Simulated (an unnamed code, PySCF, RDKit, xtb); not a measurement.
# C2HFSe: from the formula to a structure, part 2 of 2

Task: start from the formula C2HFSe, draw up candidate structures, narrow them down in stages, and characterise the one that lies lowest at 400 K.

xtb, the unnamed code and PySCF; isolated molecules.

## (13) Frequencies after a tight-binding relaxation (GFN2-xTB)

File start.xyz:

```xyz
5
c811
C     -0.609522    -0.409581    -0.025777
C     -0.181132     0.648999     0.634990
F      0.021604     0.653163     1.951682
Se    -1.157572    -1.739024    -0.921314
H      0.034302     1.595893     0.129560
```

The run is started by

```console
xtb start.xyz --gfn 2 --ohess tight
```

Standard output, shortened:

```text
* xtb version 6.7.1
[...]
          :  # basis functions                  23          :
[...]
          :  # electrons                        22          :
[...]
          :  Hamiltonian                  GFN2-xTB          :
[...]
          :  net charge                          0          :
          :  unpaired electrons                  0          :
[...]
   *** convergence criteria satisfied after 11 iterations ***
[...]
   *** GEOMETRY OPTIMIZATION CONVERGED AFTER 9 ITERATIONS ***
[...]
   *** convergence criteria satisfied after 3 iterations ***
[...]
         ::                     SUMMARY                     ::
         :::::::::::::::::::::::::::::::::::::::::::::::::::::
         :: total energy             -12.619496439388 Eh    ::
         :: gradient norm              0.000042218008 Eh/a0 ::
         :: HOMO-LUMO gap              1.423633830535 eV    ::
         ::.................................................::
         :: SCC energy               -12.737197282820 Eh    ::
         :: -> isotropic ES            0.010381794096 Eh    ::
         :: -> anisotropic ES         -0.000098514356 Eh    ::
         :: -> anisotropic XC          0.000917542232 Eh    ::
         :: -> dispersion             -0.002482666241 Eh    ::
         :: repulsion energy           0.117700843432 Eh    ::
         :: add. restraining           0.000000000000 Eh    ::
         :: total charge              -0.000000000000 e     ::
         :::::::::::::::::::::::::::::::::::::::::::::::::::::
[...]
        11        2.0000           -0.3811595             -10.3719 (HOMO)
        12                         -0.3288421              -8.9482 (LUMO)
[...]
     #   Z          covCN         q      C6AA      α(0)
     1   6 C        1.963     0.019    30.590     8.932
     2   6 C        2.702     0.095    25.865     8.324
     3   9 F        0.786    -0.204    11.273     3.966
     4  34 Se       0.993     0.004   226.638    26.382
     5   1 H        0.925     0.085     1.923     2.169
[...]
          | TOTAL ENERGY              -12.619496439387 Eh   |
          | TOTAL ENTHALPY            -12.592919203089 Eh   |
          | TOTAL FREE ENERGY         -12.627019766475 Eh   |
          | GRADIENT NORM               0.000042117702 Eh/α |
[...]
```

## (14) Electronic excitations (TD-CAM-B3LYP/def2-SVPD)

An in-house driver calls PySCF's response routines at TD-CAM-B3LYP/def2-SVPD; it has no typed input.

Standard output:

```text
coarse grid: 25464 points
cycle   1  E = -2577.7224651312  dE = -3.143e-01  |g| = 4.445e-01  |ddm| = 3.126e+00
cycle   2  E = -2577.6906394190  dE =  3.183e-02  |g| = 5.960e-01  |ddm| = 8.366e-01
cycle   3  E = -2577.7627770893  dE = -7.214e-02  |g| = 9.344e-02  |ddm| = 5.505e-01
cycle   4  E = -2577.7642789107  dE = -1.502e-03  |g| = 3.605e-02  |ddm| = 1.271e-01
cycle   5  E = -2577.7645513408  dE = -2.724e-04  |g| = 9.994e-03  |ddm| = 4.622e-02
cycle   6  E = -2577.7645798027  dE = -2.846e-05  |g| = 3.511e-03  |ddm| = 1.525e-02
cycle   7  E = -2577.7645843441  dE = -4.541e-06  |g| = 8.128e-04  |ddm| = 5.326e-03
final grid: 52472 points
cycle   8  E = -2577.7645845828  dE = -4.272e-07  |g| = 6.476e-04  |ddm| = 2.380e-03
cycle   9  E = -2577.7645845060  dE =  7.676e-08  |g| = 1.090e-03  |ddm| = 1.970e-03
cycle  10  E = -2577.7645847898  dE = -2.837e-07  |g| = 1.233e-04  |ddm| = 1.026e-03
cycle  11  E = -2577.7645847992  dE = -9.374e-09  |g| = 1.125e-04  |ddm| = 3.031e-04
cycle  12  E = -2577.7645848043  dE = -5.168e-09  |g| = 1.456e-05  |ddm| = 2.222e-04
cycle  13  E = -2577.7645848044  dE = -4.457e-11  |g| = 1.639e-06  |ddm| = 1.968e-05
converged SCF energy = -2577.7645848044

Static polarisability (au): isotropic 55.535, principal 38.664 39.171 88.770

Singlet excitations
state   eV       nm        f      main configurations
  1   1.5059    823.3   0.00005   H->L 1.00
  2   4.6834    264.7   0.00012   H-2->L 0.98
  3   5.1443    241.0   0.00658   H-1->L 0.65, H->L+1 0.30
  4   5.7179    216.8   0.02438   H->L+2 0.93
  5   6.0592    204.6   0.00001   H->L+3 0.82
  6   6.4344    192.7   0.73406   H->L+1 0.63, H-1->L 0.21, H->L+5 0.12
  7   6.8189    181.8   0.00326   H->L+4 0.96
  8   6.9208    179.1   0.00198   H-3->L 0.91

Triplet excitations (Tamm-Dancoff, eV): 1.1177 2.8437 3.9259
```

The roots found:

| excited state | energy (eV) | strength |
| --- | --- | --- |
| 1 | 1.506 | 0.0001 |
| 2 | 4.683 | 0.0001 |
| 3 | 5.144 | 0.0066 |
| 4 | 5.718 | 0.0244 |
| 5 | 6.059 | 0.0000 |
| 6 | 6.434 | 0.7341 |
| 7 | 6.819 | 0.0033 |
| 8 | 6.921 | 0.0020 |

## (15) NMR shieldings (GIAO PBE0/pcSseg-1)

An in-house driver calls PySCF's response routines at GIAO PBE0/pcSseg-1; it has no typed input.

Standard output:

```text
coarse grid: 25464 points
cycle   1  E = -2577.3472021392  dE = -4.342e-01  |g| = 7.484e-01  |ddm| = 2.551e+00
cycle   2  E = -2577.3311415875  dE =  1.606e-02  |g| = 6.449e-01  |ddm| = 7.115e-01
cycle   3  E = -2577.3726082932  dE = -4.147e-02  |g| = 2.084e-01  |ddm| = 5.496e-01
cycle   4  E = -2577.3786032040  dE = -5.995e-03  |g| = 5.741e-02  |ddm| = 1.548e-01
cycle   5  E = -2577.3789247763  dE = -3.216e-04  |g| = 2.816e-02  |ddm| = 6.009e-02
cycle   6  E = -2577.3791589839  dE = -2.342e-04  |g| = 3.623e-03  |ddm| = 2.781e-02
cycle   7  E = -2577.3791621261  dE = -3.142e-06  |g| = 1.819e-03  |ddm| = 4.947e-03
final grid: 52472 points
cycle   8  E = -2577.3791768186  dE =  1.780e-06  |g| = 3.123e-03  |ddm| = 4.315e-03
cycle   9  E = -2577.3791708964  dE =  5.922e-06  |g| = 5.570e-03  |ddm| = 8.101e-03
cycle  10  E = -2577.3791793988  dE = -8.502e-06  |g| = 4.348e-04  |ddm| = 5.440e-03
cycle  11  E = -2577.3791794510  dE = -5.211e-08  |g| = 3.302e-05  |ddm| = 3.667e-04
cycle  12  E = -2577.3791794511  dE = -1.760e-10  |g| = 8.692e-06  |ddm| = 2.707e-05
converged SCF energy = -2577.3791794511

GIAO shielding tensors (ppm)
atom      isotropic    diamagn.    paramagn.     s11        s22        s33       span
  0 C     -198.878     270.474    -469.352   -365.418   -207.939    -23.278    342.139
  1 C       10.718     248.962    -238.244   -114.132     50.154     96.130    210.262
  2 F      491.271     469.462      21.810    176.557    415.313    881.945    705.388
  3 Se    -620.396    2996.306   -3616.702  -4304.096    552.567   1890.341   6194.437
  4 H       20.386      28.469      -8.083      7.945     22.317     30.895     22.950
```

Isotropic shieldings, averaged over atoms that the bond graph makes equivalent (absolute, not shifts; non-relativistic, which misses 10 ppm and more beside bromine and heavier atoms):

| atoms | shielding (ppm) |
| --- | --- |
| C1 | -198.9 |
| C2 | 10.7 |
| F3 | 491.3 |
| Se4 | -620.4 |
| H5 | 20.39 |

## (16) The cation at the same geometry (PBE0/def2-TZVPD)

File input.yaml:

```yaml
basis:
  gaussian:
    orbitals: def2-TZVPD
crystal:
  periodic: [false, false, false]
  atoms:
    - {symbol: C, position_ang: [-0.609522, -0.409581, -0.025777]}
    - {symbol: C, position_ang: [-0.181132, 0.648999, 0.634990]}
    - {symbol: F, position_ang: [0.021604, 0.653163, 1.951682]}
    - {symbol: Se, position_ang: [-1.157572, -1.739024, -0.921314]}
    - {symbol: H, position_ang: [0.034302, 1.595893, 0.129560]}
total_charge: 1
magnetization:
  spin_polarized: true
  initial_magnetization: 1
hamiltonian:
  xc: pbe0
```

The run is started by

```console
dft run input.yaml --threads 1 --pin off --max-ram 2610MiB --events-out events.jsonl --progress --plain --runs-dir runs
```

Standard output:

```text
Warning: RAYON_NUM_THREADS=1 ignored (pool sized by the plan → 1); use --threads N
[... 2 set-up lines as earlier in the session ...]
  parameter a = 0.25
  parameter kappa = 0.804
  parameter beta = 0.06672455060314922
  exchange = (1 - a)*pbe_x(kappa = kappa, mu = beta*pi^2/3) + a*exact_x
  correlation = pbe_c(beta = beta)
1049 factors; their error is unknown
mean field evaluation 1: about -70107.8586 eV, gradient 7.1e1 eV
mean field evaluation 2: about -69801.7390 eV, gradient 2.3e2 eV
mean field evaluation 4: about -70128.3613 eV, gradient 4.2e1 eV
mean field evaluation 8: about -70134.5761 eV, gradient 3.8e-1 eV
mean field evaluation 16: about -70134.8731 eV, gradient 2.4e-2 eV
mean field evaluation 32: about -70134.6014 eV, gradient 2.4e0 eV
mean field -70134.87312781 eV, -2577.4090483226 hartree, gradient 1.6e-5 eV, S^2 0.781645; 2 other end points of the search recorded, 0 dependent functions left out
reference -70134.87315774 eV, -2577.4090494223 hartree; 28, 27 occupied and 152, 153 virtual orbitals, 1049 factors
Total energy: -70134.87315774 eV, -2577.4090494223 hartree
```

Wall time 9 s (1 thread of Intel Xeon 6975P-C (Granite Rapids), shared host).

Difference from the parent: 8.65 eV.

## (17) The anion at the same geometry (PBE0/def2-TZVPD)

Edit input.yaml of step 16 so:

```diff
@@ -1,4 +1 @@
-basis:
-  gaussian:
-    orbitals: def2-TZVPD
 crystal:
@@ -11,3 +8,6 @@
     - {symbol: H, position_ang: [0.034302, 1.595893, 0.129560]}
-total_charge: 1
+basis:
+  gaussian:
+    orbitals: def2-TZVPD
+total_charge: -1
 magnetization:
@@ -16,2 +16,4 @@
 hamiltonian:
-  xc: pbe0
+  xc: {name: PBE0}
+scf:
+  lower_state_search: off
```

The run is started by

```console
dft run input.yaml --threads 1 --pin off --max-ram 2610MiB --events-out events.jsonl --progress --plain --runs-dir runs
```

Standard output, shortened:

```text
Warning: RAYON_NUM_THREADS=1 ignored (pool sized by the plan → 1); use --threads N
[... 2 set-up lines as earlier in the session ...]
[...]
1049 factors; their error is unknown
[...]
mean field -70144.75824048 eV, -2577.7723195127 hartree, gradient 6.0e-6 eV, S^2 0.758617; 0 other end points of the search recorded, 0 dependent functions left out
reference -70144.75828310 eV, -2577.7723210792 hartree; 29, 28 occupied and 151, 152 virtual orbitals, 1049 factors
Total energy: -70144.75828310 eV, -2577.7723210792 hartree
Checks for a lower state left out: stability, starts, cluster_reference, orbital_swaps, neighbouring_geometries, increment
```

It took 4.8 s on 1 thread of Intel Xeon 6975P-C (Granite Rapids), shared host.

Parent less the species with the added electron: 1.24 eV.

## (18) The triplet at the same geometry (PBE0/def2-TZVPD)

Edit input.yaml of step 17 so:

```diff
@@ -11,9 +11,6 @@
     orbitals: def2-TZVPD
-total_charge: -1
 magnetization:
   spin_polarized: true
-  initial_magnetization: 1
+  initial_magnetization: 2
 hamiltonian:
-  xc: {name: PBE0}
-scf:
-  lower_state_search: off
+  xc: pbe0
```

The run is started by

```console
dft run input.yaml --threads 1 --pin off --max-ram 2610MiB --events-out events.jsonl --progress --plain --runs-dir runs
```

Standard output, shortened:

```text
Warning: RAYON_NUM_THREADS=1 ignored (pool sized by the plan → 1); use --threads N
[... 7 set-up lines as earlier in the session ...]
1049 factors; their error is unknown
mean field evaluation 1: about -70134.4501 eV, gradient 4.0e1 eV
mean field evaluation 2: about -70098.3605 eV, gradient 7.6e1 eV
mean field evaluation 4: about -70141.9892 eV, gradient 6.6e0 eV
mean field evaluation 8: about -70142.1416 eV, gradient 1.3e-1 eV
mean field evaluation 16: about -70142.4364 eV, gradient 3.3e-3 eV
mean field -70142.43642374 eV, -2577.6869943214 hartree, gradient 2.5e-5 eV, S^2 2.020332; 0 other end points of the search recorded, 0 dependent functions left out
reference -70142.43646587 eV, -2577.6869958696 hartree; 29, 27 occupied and 151, 153 virtual orbitals, 1049 factors
Total energy: -70142.43646587 eV, -2577.6869958696 hartree
```

Wall time 6.9 s (1 thread of Intel Xeon 6975P-C (Granite Rapids), shared host).

It lies 1.08 eV above the singlet.

## (19) Stability of the closed-shell solution (PBE0/def2-SVP)

File run.py:

```python
from pyscf import gto, dft

mol = gto.M(
    atom='''
C       -0.609522      -0.409581      -0.025777
C       -0.181132       0.648999       0.634990
F        0.021604       0.653163       1.951682
Se      -1.157572      -1.739024      -0.921314
H        0.034302       1.595893       0.129560
''',
    spin=0,
    max_memory=1860,
    charge=0,
    basis='def2-svp',
    verbose=3,
)

mf = dft.RKS(mol)
mf.xc = 'pbe0'
mf = mf.density_fit(auxbasis='def2-universal-jkfit')
mf.max_cycle = 100
mf.grids.level = 3
mf.kernel()
if not mf.converged:
    mf = mf.newton().run(mf.mo_coeff, mf.mo_occ)

etot = mf.e_tot
print('E(%s) = %.9f' % ('PBE0', etot))
mo_i, mo_e, stable_i, stable_e = mf.stability(internal=True, external=True, return_status=True)
print('stable: internal', stable_i, 'external', stable_e)
```

The run is started by

```console
OMP_NUM_THREADS=1 python run.py
```

Standard output:

```text
converged SCF energy = -2577.22424578605
E(PBE0) = -2577.224245786
<class 'pyscf.df.df_jk.DFRKS'> wavefunction is stable in the internal stability analysis
<class 'pyscf.df.df_jk.DFRKS'> wavefunction is stable in the real -> complex stability analysis
<class 'pyscf.df.df_jk.DFRKS'> wavefunction is stable in the RHF/RKS -> UHF/UKS stability analysis
stable: internal True external True
```

## (20) Summary of results

The summary covers parts 1 to 2.

```
                                                       quantity                                                                    value
                                         lowest structure found                                                   FC=C=[Se], singlet, Cs
                                                  next finalist                            FC#C[SeH], singlet, 15.5 kcal/mol higher in G
                      share at equilibrium, among the finalists                                                                  100.0 %
                                                         funnel  29 starts, 19 minima at GFN2-xTB, 9 screening runs, 3 relaxed, 3 ranked
harmonic wavenumbers, lowest and highest (PBE0-D3(BJ)/def2-SVP)                                                        168 and 3213 cm⁻¹
                            rotational constants, same geometry                                             1.697, 0.05712, 0.05526 cm⁻¹
                                dipole moment (PBE0/def2-TZVPD)                                                                   1.14 D
                                  HOMO energy (PBE0/def2-TZVPD)                                                                 -6.48 eV
                                  LUMO energy (PBE0/def2-TZVPD)                                                                 -3.20 eV
                                HOMO–LUMO gap (PBE0/def2-TZVPD)                                                                  3.28 eV
                     lowest excitation (TD-CAM-B3LYP/def2-SVPD)                                                      1.51 eV (f = 0.000)
                   strongest of the states computed, same level                                                      6.43 eV (f = 0.734)
            lowest triplet excitation, same level, Tamm-Dancoff                                                                  1.12 eV
                                     vertical ionisation energy                                                                  8.65 eV
                                     vertical electron affinity                                                                  1.24 eV
                                  vertical triplet less singlet                                                                 +1.08 eV
```

The lowest structure found is `FC=C=[Se]`. The margin of 15.5 kcal/mol over the next finalist is beyond the usual error of the last level; it says nothing of structures that weren't ranked. GFN2-xTB, r2SCAN-D4/def2-SVP, PBE0-D3(BJ)/def2-SVP, HF/def2-TZVPP and MP2/def2-TZVPP already put its bonding pattern lowest among the structures in one piece; HF/STO-3G favours the triplet [F][C][CH][Se] ‡ (c135a, not a finalist). Lowest found is not proven lowest: the search is finite, and each finalist counts with one conformer.

‡ marks the bonded skeleton alone, with all bonds drawn single: no Lewis structure was assigned that passes a check against the bond lengths.
